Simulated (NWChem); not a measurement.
# tert-butanol (C4H10O); SMILES CC(C)(O)C

```xyz
15

C      0.4119     0.7456    -1.2577
C     -0.0183    -0.0090     0.0000
C      0.4119     0.7456     1.2577
C      0.5471    -1.4225     0.0000
O     -1.4289    -0.1711     0.0000
H      1.5068     0.8401    -1.3228
H      0.0511     0.2205    -2.1547
H     -0.0110     1.7643    -1.2649
H      0.0511     0.2205     2.1547
H      1.5068     0.8401     1.3228
H     -0.0110     1.7643     1.2649
H      1.6469    -1.4114     0.0000
H      0.1991    -1.9677    -0.8898
H      0.1991    -1.9677     0.8898
H     -1.8236     0.7079     0.0000
```
Atoms are numbered in this order, from 1.

Results from NWChem. All runs use the structure optimised with PBE0/def2-SVP.

For level B3LYP/def2-SVP:

```
Quantity                     Value
---------------------------  -----
highest occupied level (eV)  -7.24
orbital gap (eV)              8.29
dipole (D)                    1.45
```

**Question.** What are these values for level B3LYP/def2-SVPD?

**Answer.** The highest occupied level (eV) is -7.61. The orbital gap (eV) is 7.74 and the dipole (D) comes out as 1.62.
